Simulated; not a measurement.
**Ca3Se: candidate structures**

2 trial structures of Ca3Se are relaxed, then compared.

Method: DFT PBE, scalar-relativistic, plane waves, PAW.

**1. The starting structure**

It takes space group Pm-3m (No. 221, cubic). The conventional cell has a = 4.766 Å, b = 4.766 Å, c = 4.766 Å, α = 90.00°, β = 90.00°, γ = 90.00°. Ca (site symmetry 4/mmm) is surrounded by 8 Ca at 3.37 Å and 4 Se at 3.37 Å. Se (site symmetry m-3m) has 12 Ca at 3.37 Å as nearest neighbours.

As a file:

```xyz
4
Lattice="4.7660 0.0000 0.0000 0.0000 4.7660 0.0000 0.0000 0.0000 4.7660" Properties=species:S:1:pos:R:3 pbc="T T T"
Ca    0.0000    2.3830    2.3830
Ca    2.3830    0.0000    2.3830
Ca    2.3830    2.3830    0.0000
Se    0.0000    0.0000    0.0000
```

This is candidate A: Cu3Au (L1_2) type (Pm-3m, No. 221).

**2. Probe: one point at the start (candidate A)**

input.yaml reads:

```yaml
crystal:
  lattice:
    - [4.7660079105, 0.0, 0.0]
    - [0.0, 4.7660079105, 0.0]
    - [0.0, 0.0, 4.7660079105]
  atoms:
    - { symbol: Ca, position: [0.0, 0.5, 0.5] }
    - { symbol: Ca, position: [0.5, 0.0, 0.5] }
    - { symbol: Ca, position: [0.5, 0.5, 0.0] }
    - { symbol: Se, position: [0.0, 0.0, 0.0] }
basis:
  ecutwfc: 420
kpoints:
  mp_grid: { grid: [4, 4, 4] }
hamiltonian:
  xc: pbe
scf:
  occupations: { method: gaussian, width: 0.1 }
  lower_state_search: "off"
output:
  forces: true
  stress: true
  eigenvalues: true
```

Launch:

```bash
$ dft run input.yaml --threads 1 --pin off --max-ram 2560MiB --backend cpu --events-out ev --progress --plain --runs-dir out
```

What it wrote (excerpt; [...] marks lines left out):

```text
Warning: RAYON_NUM_THREADS=1 ignored (pool sized by the plan → 1); use --threads N
[...]
Pseudopotentials: kind: paw
Pseudopotential: Ca, paw, valence charge 10, recommended cutoff 420 eV (normal), Ca.paw
Pseudopotential: Se, paw, valence charge 16, recommended cutoff 420 eV (normal), Se.paw
Functional definition: PBE
[...]
Crystal: 4 atoms, lattice volume = 108.259 Å³
Basis set: ecut = 420 eV, 2103 PW (Γ), exchange–correlation on 64×64×64 points (8 copies of the dense FFT grid, shifted against one another)
Bands: 28, of which v1, the nominal top of the filled ones, is band 23 counted from 1 (22 counted from 0)
Symmetry: 48 space group operations
Space group: Pm-3m (ITA 221), of the structure as read, at distance tolerance 4.8e-5 Å
[...]
SCF converged after 7 iterations
Free energy (F): -10921.291557 eV
[...]
E sigma→0 (E₀):  -10921.283530 eV
Entropy (-TS):   -0.016053 eV (-4.013 meV/atom)
Fermi energy:    9.196844 eV
[...]
--- Forces (eV/Å), atoms counted from 1 ---
  atom   1  Ca     0.00000000     0.00000000    -0.00000000
  atom   2  Ca    -0.00000000    -0.00000000    -0.00000000
  atom   3  Ca     0.00000000     0.00000000     0.00000000
  atom   4  Se    -0.00000000    -0.00000000     0.00000000
[...]
--- Stress (GPa, compression-positive) ---
        3.966249       0.000000       0.000000
        0.000000       3.966249       0.000000
        0.000000       0.000000       3.966249
  P = ⅓ Tr σ = 3.9662 GPa (39.662 kbar)
--- Band table (eV; the first three rows and the last of 10) ---
[...]
```

Run time: 3.6 s. Hardware: 1 thread of AMD EPYC 7R43 (Zen 3), shared host; peak memory 0.37 GiB.

The probe gives pressure 4.0 GPa, largest force 0.00 eV/Å, gap on this mesh none (metal). By this gap the next run takes a mesh of 10×10×10.

**3. Full relaxation (candidate A)**

Changes to input.yaml since step 2:

```diff
@@ -13,3 +13,3 @@
 kpoints:
-  mp_grid: { grid: [4, 4, 4] }
+  mp_grid: { grid: [10, 10, 10] }
 hamiltonian:
@@ -18,3 +18,2 @@
   occupations: { method: gaussian, width: 0.1 }
-  lower_state_search: "off"
 output:
@@ -23 +22,6 @@
   eigenvalues: true
+relax:
+  adjacent_minimum: "off"
+  f_tol: 0.01
+  max_steps: 80
+  cell: { stress_tol: 0.05 }
```

Launch:

```bash
$ dft run input.yaml --threads 1 --pin off --max-ram 2560MiB --backend cpu --events-out ev --progress --plain --runs-dir out
```

What it wrote:

```text
Warning: RAYON_NUM_THREADS=1 ignored (pool sized by the plan → 1); use --threads N
Engine: dft, x86_64-unknown-linux-gnu
[... 4 set-up lines as earlier in the session ...]
  parameter kappa = 0.804
  parameter beta = 0.06672455060314922
  exchange = pbe_x(kappa = kappa, mu = beta*pi^2/3)
  correlation = pbe_c(beta = beta)
Crystal: 4 atoms, lattice volume = 108.259 Å³
Basis set: ecut = 420 eV, 2103 PW (Γ), exchange–correlation on 64×64×64 points (8 copies of the dense FFT grid, shifted against one another)
Bands: 28, of which v1, the nominal top of the filled ones, is band 23 counted from 1 (22 counted from 0)
[... 2 set-up lines as earlier in the session ...]
k-points: 56 of 1000
Non-local potential: Ca, projectors of the file, l = 0: 3, l = 1: 2, l = 2: 2
Non-local potential: Se, projectors of the file, l = 0: 2, l = 1: 2, l = 2: 3, l = 3: 1
PAW form: soft (Blöchl's): semilocal exchange-correlation on the pseudo side does not see the compensation charge
PAW one-centre angular grid: Ca, 110 points (default); XC on 64 Gauss nodes
PAW one-centre angular grid: Se, 590 points (default); XC on 64 Gauss nodes
Initial density: superposition of atomic densities (neutral atoms: chi_scale 0, normalization atom), corrected by the library's trained network
Initial wavefunctions: pseudopotential atomic-orbital guess
Functional: x = pbe(κ = 0.804, μ = 0.2195149727645171), c = pbe(β = 0.06672455060314922)
SCF iter   1: F=—  HF=-10921.240589 eV  |F-HF|=—  |Δ(HF+E_count)|=         —  Δρ=4.12e-3  dr2=3.54e-2  ethr=1.77e-3  ⟨swp⟩=7.7  Hψ=18124  notcnv=0  defer=4
automatic band count: the SCF goes on with 33 bands, as 28 were too few: the levels above may hold too much charge
preconditioner: auto → Kerker (q_TF=auto, 2.366 Å⁻¹)  [metal: Δε(μ)=0.009 eV  Ē_g=4.797 eV  σ=0.100 eV  W_gap=0.05  n_scr=26 (ndim 8)  ℏωp=11.3 eV  f_vac=0.000  D(μ)=5.05/eV (n_scr^D=32)]
SCF iter   2: F=—  HF=-10921.235319 eV  |F-HF|=—  |Δ(HF+E_count)|=   5.27e-3  Δρ=2.48e-3  dr2=1.32e-2  ethr=7.69e-5  ⟨swp⟩=1.0  Hψ=2296  notcnv=0  defer=5
SCF iter   3: F=—  HF=-10921.233357 eV  |F-HF|=—  |Δ(HF+E_count)|=   1.96e-3  Δρ=6.91e-4  dr2=6.61e-4  ethr=2.87e-5  ⟨swp⟩=2.0  Hψ=1942  notcnv=0  defer=5
SCF iter   4: F=—  HF=-10921.233378 eV  |F-HF|=—  |Δ(HF+E_count)|=   2.06e-5  Δρ=2.96e-4  dr2=1.47e-4  ethr=1.44e-6  ⟨swp⟩=2.0  Hψ=2944  notcnv=0  defer=5
SCF iter   5: F=—  HF=-10921.233370 eV  |F-HF|=—  |Δ(HF+E_count)|=   8.09e-6  Δρ=8.24e-5  dr2=9.52e-6  ethr=3.20e-7  ⟨swp⟩=2.0  Hψ=2967  notcnv=0  defer=5
SCF iter   6: F=—  HF=-10921.233200 eV  |F-HF|=—  |Δ(HF+E_count)|=   1.69e-4  Δρ=2.60e-5  dr2=2.82e-6  ethr=2.07e-8  ⟨swp⟩=2.0  Hψ=2970  notcnv=0  defer=5
SCF iter   7: F=—  HF=-10921.233200 eV  |F-HF|=—  |Δ(HF+E_count)|=   6.86e-7  Δρ=7.24e-6  dr2=1.18e-7  ethr=6.13e-9  ⟨swp⟩=2.1  Hψ=2031  notcnv=0  defer=5
SCF iter   8: F=-10921.233200 eV  HF=-10921.233200 eV  |F-HF|=1.23e-9  |Δ(HF+E_count)|=   1.39e-8  Δρ=1.13e-6  dr2=2.62e-9  ethr=2.17e-10  ⟨swp⟩=8.4  Hψ=7727  notcnv=0
SCF 1 converged in 8 iterations: F = -10921.233200 eV  dr2 = 2.62e-9
relax step   1: F+E_penalty+E_count = -10921.23319974 eV  Δ(F+E_penalty+E_count) = +0.000e0 eV  max|allowed force component| = 4.352e-29 eV/Å  Δτ_max = 0.0000 Å  P = +4.210 GPa  Ω = 108.259 Å³  (8 SCF iters, dr2 threshold 1.00e-7 eV, accepted)
Crystal: 4 atoms, lattice volume = 120.372 Å³
Basis set: ecut = 420 eV, 2373 PW (Γ), exchange–correlation on 64×64×64 points (8 copies of the dense FFT grid, shifted against one another)
Bands: 33, of which v1, the nominal top of the filled ones, is band 23 counted from 1 (22 counted from 0)
Initial density: handed on by an earlier stage of this run
Initial wavefunctions: those handed on with the density
iter 1 solved again at ethr=1.14e-3 eV; its pass at ethr=3.10e-3 eV (dr2=5.23e-1 eV) is discarded
SCF iter   1: F=—  HF=-10921.585901 eV  |F-HF|=—  |Δ(HF+E_count)|=         —  Δρ=1.14e-2  dr2=5.24e-1  ethr=1.14e-3  ⟨swp⟩=1.0  Hψ=10243  notcnv=0
preconditioner: auto → Kerker (q_TF=auto, 2.324 Å⁻¹)  [metal: Δε(μ)=0.023 eV  Ē_g=4.841 eV  σ=0.100 eV  W_gap=0.13  n_scr=26 (ndim 8)  ℏωp=10.7 eV  f_vac=0.000  D(μ)=5.16/eV (n_scr^D=32)]
SCF iter   2: F=—  HF=-10921.487002 eV  |F-HF|=—  |Δ(HF+E_count)|=   9.89e-2  Δρ=5.16e-3  dr2=1.47e-1  ethr=1.14e-3  ⟨swp⟩=2.6  Hψ=2698  notcnv=0
SCF iter   3: F=—  HF=-10921.449647 eV  |F-HF|=—  |Δ(HF+E_count)|=   3.74e-2  Δρ=2.46e-3  dr2=2.63e-2  ethr=3.19e-4  ⟨swp⟩=2.0  Hψ=3809  notcnv=0  defer=126
SCF iter   4: F=—  HF=-10921.440074 eV  |F-HF|=—  |Δ(HF+E_count)|=   9.57e-3  Δρ=1.68e-3  dr2=4.67e-3  ethr=5.71e-5  ⟨swp⟩=2.0  Hψ=2972  notcnv=0  defer=126
SCF iter   5: F=—  HF=-10921.439081 eV  |F-HF|=—  |Δ(HF+E_count)|=   9.93e-4  Δρ=3.73e-4  dr2=2.15e-4  ethr=1.02e-5  ⟨swp⟩=2.0  Hψ=2956  notcnv=0  defer=126
SCF iter   6: F=—  HF=-10921.438823 eV  |F-HF|=—  |Δ(HF+E_count)|=   2.57e-4  Δρ=7.99e-5  dr2=1.14e-5  ethr=4.67e-7  ⟨swp⟩=2.0  Hψ=3086  notcnv=0  defer=174
SCF iter   7: F=—  HF=-10921.438910 eV  |F-HF|=—  |Δ(HF+E_count)|=   8.66e-5  Δρ=1.22e-5  dr2=1.74e-7  ethr=8.70e-10  ⟨swp⟩=9.3  Hψ=11190  notcnv=0
SCF iter   8: F=-10921.438910 eV  HF=-10921.438910 eV  |F-HF|=1.73e-9  |Δ(HF+E_count)|=   1.32e-7  Δρ=2.90e-6  dr2=1.54e-8  ethr=3.77e-10  ⟨swp⟩=4.5  Hψ=6623  notcnv=0
SCF 2 converged in 8 iterations: F = -10921.438910 eV  dr2 = 1.54e-8
relax step   2: F+E_penalty+E_count = -10921.43890992 eV  Δ(F+E_penalty+E_count) = -2.057e-1 eV  max|allowed force component| = 1.303e-29 eV/Å  Δτ_max = 0.0000 Å  P = +1.404 GPa  Ω = 120.372 Å³  energy of the carried Pulay correction = -5.107e-4 eV  (8 SCF iters, dr2 threshold 4.00e-7 eV, accepted)
Crystal: 4 atoms, lattice volume = 127.499 Å³
Basis set: ecut = 420 eV, 2517 PW (Γ), exchange–correlation on 64×64×64 points (8 copies of the dense FFT grid, shifted against one another)
iter 1 solved again at ethr=3.38e-4 eV; its pass at ethr=3.10e-3 eV (dr2=1.56e-1 eV) is discarded
SCF iter   1: F=—  HF=-10921.513803 eV  |F-HF|=—  |Δ(HF+E_count)|=         —  Δρ=5.93e-3  dr2=1.56e-1  ethr=3.38e-4  ⟨swp⟩=1.2  Hψ=10098  notcnv=0
preconditioner: auto → Kerker (q_TF=auto, 2.302 Å⁻¹)  [metal: Δε(μ)=0.017 eV  Ē_g=4.546 eV  σ=0.100 eV  W_gap=0.10  n_scr=26 (ndim 8)  ℏωp=10.4 eV  f_vac=0.000  D(μ)=5.50/eV (n_scr^D=56)]
SCF iter   2: F=—  HF=-10921.483831 eV  |F-HF|=—  |Δ(HF+E_count)|=   3.00e-2  Δρ=2.53e-3  dr2=3.94e-2  ethr=3.38e-4  ⟨swp⟩=2.1  Hψ=3636  notcnv=0
SCF iter   3: F=—  HF=-10921.473309 eV  |F-HF|=—  |Δ(HF+E_count)|=   1.05e-2  Δρ=1.20e-3  dr2=7.32e-3  ethr=8.57e-5  ⟨swp⟩=2.0  Hψ=3043  notcnv=0
SCF iter   4: F=—  HF=-10921.471461 eV  |F-HF|=—  |Δ(HF+E_count)|=   1.85e-3  Δρ=7.01e-4  dr2=9.99e-4  ethr=1.59e-5  ⟨swp⟩=1.9  Hψ=2207  notcnv=0
SCF iter   5: F=—  HF=-10921.471223 eV  |F-HF|=—  |Δ(HF+E_count)|=   2.38e-4  Δρ=1.10e-4  dr2=2.84e-5  ethr=2.17e-6  ⟨swp⟩=2.0  Hψ=3187  notcnv=0
SCF iter   6: F=—  HF=-10921.471625 eV  |F-HF|=—  |Δ(HF+E_count)|=   4.02e-4  Δρ=3.21e-5  dr2=9.67e-7  ethr=6.18e-8  ⟨swp⟩=2.0  Hψ=3119  notcnv=0
SCF iter   7: F=-10921.471624 eV  HF=-10921.471624 eV  |F-HF|=5.88e-8  |Δ(HF+E_count)|=   1.20e-6  Δρ=5.57e-6  dr2=3.81e-8  ethr=8.70e-10  ⟨swp⟩=9.1  Hψ=9973  notcnv=0
SCF 3 converged in 7 iterations: F = -10921.471624 eV  dr2 = 3.81e-8
relax step   3: F+E_penalty+E_count = -10921.47162389 eV  Δ(F+E_penalty+E_count) = -3.271e-2 eV  max|allowed force component| = 1.101e-29 eV/Å  Δτ_max = 0.0000 Å  P = +0.122 GPa  Ω = 127.499 Å³  energy of the carried Pulay correction = -7.869e-4 eV  (7 SCF iters, dr2 threshold 4.00e-7 eV, accepted)
Crystal: 4 atoms, lattice volume = 128.219 Å³
iter 1 solved again at ethr=3.34e-6 eV; its pass at ethr=3.10e-3 eV (dr2=1.54e-3 eV) is discarded
SCF iter   1: F=—  HF=-10921.471818 eV  |F-HF|=—  |Δ(HF+E_count)|=         —  Δρ=5.75e-4  dr2=1.48e-3  ethr=3.34e-6  ⟨swp⟩=2.0  Hψ=8644  notcnv=0
preconditioner: auto → Kerker (q_TF=auto, 2.300 Å⁻¹)  [metal: Δε(μ)=0.004 eV  Ē_g=4.370 eV  σ=0.100 eV  W_gap=0.02  n_scr=26 (ndim 8)  ℏωp=10.4 eV  f_vac=0.000  D(μ)=5.61/eV (n_scr^D=56)]
SCF iter   2: F=—  HF=-10921.471543 eV  |F-HF|=—  |Δ(HF+E_count)|=   2.75e-4  Δρ=2.48e-4  dr2=3.79e-4  ethr=3.22e-6  ⟨swp⟩=2.0  Hψ=2004  notcnv=0
SCF iter   3: F=—  HF=-10921.471450 eV  |F-HF|=—  |Δ(HF+E_count)|=   9.31e-5  Δρ=1.09e-4  dr2=5.12e-5  ethr=8.25e-7  ⟨swp⟩=2.0  Hψ=3133  notcnv=0
SCF iter   4: F=—  HF=-10921.471885 eV  |F-HF|=—  |Δ(HF+E_count)|=   4.35e-4  Δρ=7.35e-5  dr2=1.09e-5  ethr=1.11e-7  ⟨swp⟩=2.0  Hψ=3137  notcnv=0
SCF iter   5: F=—  HF=-10921.471882 eV  |F-HF|=—  |Δ(HF+E_count)|=   2.26e-6  Δρ=1.51e-5  dr2=3.49e-7  ethr=2.37e-8  ⟨swp⟩=2.0  Hψ=3154  notcnv=0
SCF iter   6: F=-10921.471882 eV  HF=-10921.471882 eV  |F-HF|=9.09e-11  |Δ(HF+E_count)|=   1.63e-7  Δρ=3.44e-6  dr2=1.63e-8  ethr=8.04e-11  ⟨swp⟩=4.2  Hψ=8850  notcnv=0
SCF 4 converged in 6 iterations: F = -10921.471882 eV  dr2 = 1.63e-8
relax step   4: F+E_penalty+E_count = -10921.47188222 eV  Δ(F+E_penalty+E_count) = -2.583e-4 eV  max|allowed force component| = 3.129e-29 eV/Å  Δτ_max = 0.0000 Å  P = +0.006 GPa  Ω = 128.219 Å³  energy of the carried Pulay correction = -8.139e-4 eV  (6 SCF iters, dr2 threshold 3.70e-8 eV, accepted)
Basis set: ecut = 420 eV, 2517 PW (Γ), exchange–correlation on 72×72×72 points (8 copies of the dense FFT grid, shifted against one another)
Initial wavefunctions: pseudopotential atomic-orbital guess (no wavefunctions were taken with the density)
iter 1 solved again at ethr=5.81e-7 eV; its pass at ethr=3.10e-3 eV (dr2=2.67e-4 eV) is discarded
SCF iter   1: F=—  HF=-10921.466502 eV  |F-HF|=—  |Δ(HF+E_count)|=         —  Δρ=7.19e-4  dr2=1.91e-5  ethr=5.81e-7  ⟨swp⟩=2.3  Hψ=13118  notcnv=0
preconditioner: auto → Kerker (q_TF=auto, 2.300 Å⁻¹)  [metal: Δε(μ)=0.005 eV  Ē_g=4.355 eV  σ=0.100 eV  W_gap=0.03  n_scr=26 (ndim 8)  ℏωp=10.4 eV  f_vac=0.000  D(μ)=5.62/eV (n_scr^D=56)]
SCF iter   2: F=—  HF=-10921.471277 eV  |F-HF|=—  |Δ(HF+E_count)|=   4.77e-3  Δρ=3.64e-4  dr2=4.31e-6  ethr=4.15e-8  ⟨swp⟩=2.0  Hψ=2225  notcnv=0
SCF iter   3: F=—  HF=-10921.472809 eV  |F-HF|=—  |Δ(HF+E_count)|=   1.53e-3  Δρ=3.14e-5  dr2=1.28e-7  ethr=9.37e-9  ⟨swp⟩=2.6  Hψ=3158  notcnv=0
SCF iter   4: F=—  HF=-10921.472820 eV  |F-HF|=—  |Δ(HF+E_count)|=   1.07e-5  Δρ=4.60e-6  dr2=2.96e-8  ethr=2.78e-10  ⟨swp⟩=2.0  Hψ=3146  notcnv=0
SCF iter   5: F=—  HF=-10921.472820 eV  |F-HF|=—  |Δ(HF+E_count)|=   1.19e-7  Δρ=1.71e-6  dr2=1.15e-8  ethr=6.43e-11  ⟨swp⟩=2.1  Hψ=3059  notcnv=0
SCF iter   6: F=—  HF=-10921.472820 eV  |F-HF|=—  |Δ(HF+E_count)|=   1.02e-9  Δρ=5.33e-7  dr2=7.83e-10  ethr=2.49e-11  ⟨swp⟩=2.0  Hψ=1960  notcnv=0
SCF iter   7: F=-10921.472820 eV  HF=-10921.472820 eV  |F-HF|=1.82e-12  |Δ(HF+E_count)|=  9.09e-12  Δρ=8.48e-8  dr2=1.19e-11  ethr=1.00e-12  ⟨swp⟩=3.4  Hψ=7018  notcnv=0
SCF 5 converged in 7 iterations: F = -10921.472820 eV  dr2 = 1.19e-11
relax step   5: F+E_penalty+E_count = -10921.47281978 eV  Δ(F+E_penalty+E_count) = -9.376e-4 eV  max|allowed force component| = 3.254e-29 eV/Å  Δτ_max = 0.0000 Å  P = +0.011 GPa  Ω = 128.219 Å³  stress off target by 1.08e-2 GPa  SCF on the basis re-selected at this cell (its energy is not comparable with the rows above)  (7 SCF iters)
basis re-selected at this cell: Δ(F+E_penalty+E_count) = -9.376e-4 eV, ΔP = +0.005 GPa vs the last step (what re-selecting the basis moved, of the pressure what is left beyond the Pulay correction that the steps carried, after the strain that the cell walked since its last selection, with what the two solves' SCF thresholds leave and, on support functions, any second-order correction that the steps lacked; it is no measure of the basis error at this ecutwfc). The dense FFT grid was sized anew with the basis: this SCF ran on 36×36×36 points, the steps before it on 32×32×32, so part of this shift can come from that change (see relax.cell in the input reference). This SCF's stress stands 1.08e-2 GPa from its target on what of the cell is left free (relax.cell.stress_tol is 5.00e-2 GPa) and its largest allowed force component is 3.25e-29 eV/Å (relax.f_tol is 1.00e-2 eV/Å): within both
SCF converged after 7 iterations
Free energy (F): -10921.472820 eV
Harris-Foulkes:  -10921.472820 eV  (|F-HF|=1.82e-12)
Internal energy: -10921.444723 eV  (E = F + TS)
E sigma→0 (E₀):  -10921.458771 eV
Entropy (-TS):   -0.028097 eV (-7.024 meV/atom)
Fermi energy:    7.408137 eV
--- Per-component energies (eV) ---
  E_band       = -866.970275
  E_kinetic    = 948.350571
  E_local      = -5004.586801  (includes V_loc(G=0)·N_el)
  E_nonlocal   = -403.244288
  E_hartree    = 2088.791566
  E_xc         = -513.992780
  E_vxc        = -609.173951  (∫ρ·V_xc dr)
  E_paw        = -4486.836383  (= ΣΔE_a)
  E_vpaw       = 24.101565  (= ΣTr[D̂ρ^β])
  E_aug_tail   = -0.000623  (compensation charges beyond the density's cutoff)
  E_ewald      = -3549.925984
  E_smearing   = -0.028097  (= −TS)
  E_closure    = 0.000000  (closes the sum)
  Σ components = -10921.472820   (vs F -10921.472820, Δ=0.00e0)
--- Forces (eV/Å), atoms counted from 1 ---
  atom   1  Ca     0.00000000     0.00000000    -0.00000000
  atom   2  Ca    -0.00000000     0.00000000     0.00000000
  atom   3  Ca     0.00000000     0.00000000     0.00000000
  atom   4  Se    -0.00000000     0.00000000    -0.00000000
  max |Σ_I F_I| component: 2.73e-29 eV/Å
--- Stress (GPa, compression-positive) ---
        0.010831       0.000000      -0.000000
        0.000000       0.010831       0.000000
       -0.000000       0.000000       0.010831
  P = ⅓ Tr σ = 0.0108 GPa (0.108 kbar)
--- Band table (eV; the first three rows and the last of 56) ---
  k-point 0: bands = ["-40.9868", "-40.9868", "-40.9868", "-40.9865", "-40.9865", "-34.7991", "-34.7537", "-34.7537", "-15.9059", "-15.9059", "-15.9059", "-15.7900", "-15.7900", "-15.7900", "-15.6552", "-15.6552", "-15.6552", "-5.8999", "4.0428", "4.2264", "4.2264", "4.2264", "6.9429", "6.9429", "7.4157", "7.7875", "7.7875", "7.7875", "10.1886", "10.1886", "10.1886", "10.8984", "10.8984"]
  k-point 1: bands = ["-40.9868", "-40.9868", "-40.9868", "-40.9865", "-40.9865", "-34.7981", "-34.7547", "-34.7537", "-15.9026", "-15.9026", "-15.9014", "-15.7910", "-15.7910", "-15.7904", "-15.6610", "-15.6575", "-15.6575", "-5.8925", "3.7243", "4.2132", "4.2132", "4.4960", "7.0078", "7.0920", "7.4690", "7.8192", "7.8319", "7.8319", "10.1259", "10.2272", "10.2272", "10.6654", "10.7051"]
  k-point 2: bands = ["-40.9868", "-40.9868", "-40.9868", "-40.9865", "-40.9865", "-34.7953", "-34.7575", "-34.7537", "-15.8935", "-15.8935", "-15.8886", "-15.7942", "-15.7942", "-15.7915", "-15.6773", "-15.6636", "-15.6636", "-5.8732", "3.3203", "4.1796", "4.1796", "4.8331", "7.1943", "7.2465", "7.7781", "7.9099", "7.9574", "7.9574", "9.9560", "10.2358", "10.2358", "10.2362", "10.4309"]
  k-point 55: bands = ["-40.9868", "-40.9868", "-40.9868", "-40.9865", "-40.9865", "-34.7686", "-34.7686", "-34.7686", "-15.9376", "-15.9146", "-15.9146", "-15.9146", "-15.7131", "-15.7131", "-15.7131", "-15.6326", "-15.6326", "-5.7810", "3.6333", "3.6333", "3.6333", "6.3331", "6.3331", "6.3331", "7.2904", "8.5454", "9.3722", "9.3722", "9.3722", "10.0052", "10.0052", "10.0052", "10.5940"]
--- Relaxed structure (4 steps of the walk, 4 accepted, 1 SCFs on fresh bases) ---
  F+E_penalty+E_count = -10921.47281978 eV   max|allowed force component| = 3.254e-29 eV/Å   (the final SCF, on the basis selected at the relaxed cell)
  cell:  # Å, volume = 128.2192 Å³
    - [5.042558767594158, 2.567906592516314e-34, -8.987673073807101e-34]
    - [3.209883240645393e-34, 5.042558767594158, 0.0]
    - [-7.703719777548943e-34, 0.0, 5.042558767594158]
  atoms:
    - { symbol: Ca, position: [-8.755437026553247e-35, 0.5000000000000001, 0.5000000000000001] }
    - { symbol: Ca, position: [0.5000000000000001, -7.576820503745931e-36, 0.5000000000000001] }
    - { symbol: Ca, position: [0.5000000000000001, 0.5000000000000001, -1.5995509952325744e-35] }
    - { symbol: Se, position: [-6.73495155884388e-36, 4.2093447242916385e-36, 8.418689448423254e-37] }
```

Wall time 88 s (1 thread of AMD EPYC 7R43 (Zen 3), shared host); peak memory 0.54 GiB.

Step by step:

| step | energy from step 1 (eV/cell) | largest force component (eV/Å) | pressure (GPa) | volume (Å³) |
| --- | --- | --- | --- | --- |
| 1 | 0.0000 | 0.0000 | 4.21 | 108.26 |
| 2 | -0.2057 | 0.0000 | 1.40 | 120.37 |
| 3 | -0.2384 | 0.0000 | 0.12 | 127.50 |
| 4 | -0.2387 | 0.0000 | 0.01 | 128.22 |
| 5 | -0.2396 | 0.0000 | 0.01 | 128.22 |

Step 1 is the start. Step 5 repeats the geometry before it on a plane-wave basis chosen anew for that cell, so its energy need not be comparable with the rows above.

|  | before | after | change |
| --- | --- | --- | --- |
| a (Å) | 4.766 | 5.043 | +5.8 % |
| b (Å) | 4.766 | 5.043 | +5.8 % |
| c (Å) | 4.766 | 5.043 | +5.8 % |
| volume (Å³/atom) | 27.06 | 32.05 | +18.4 % |
| shortest distance (Å) | 3.370 | 3.566 | +5.8 % |
| space group (0.01 Å) | Pm-3m | Pm-3m | same |

The run keeps the 48 symmetry operations of the start, so it could not have lowered the symmetry.

(Part 1 of 3 ends here.)
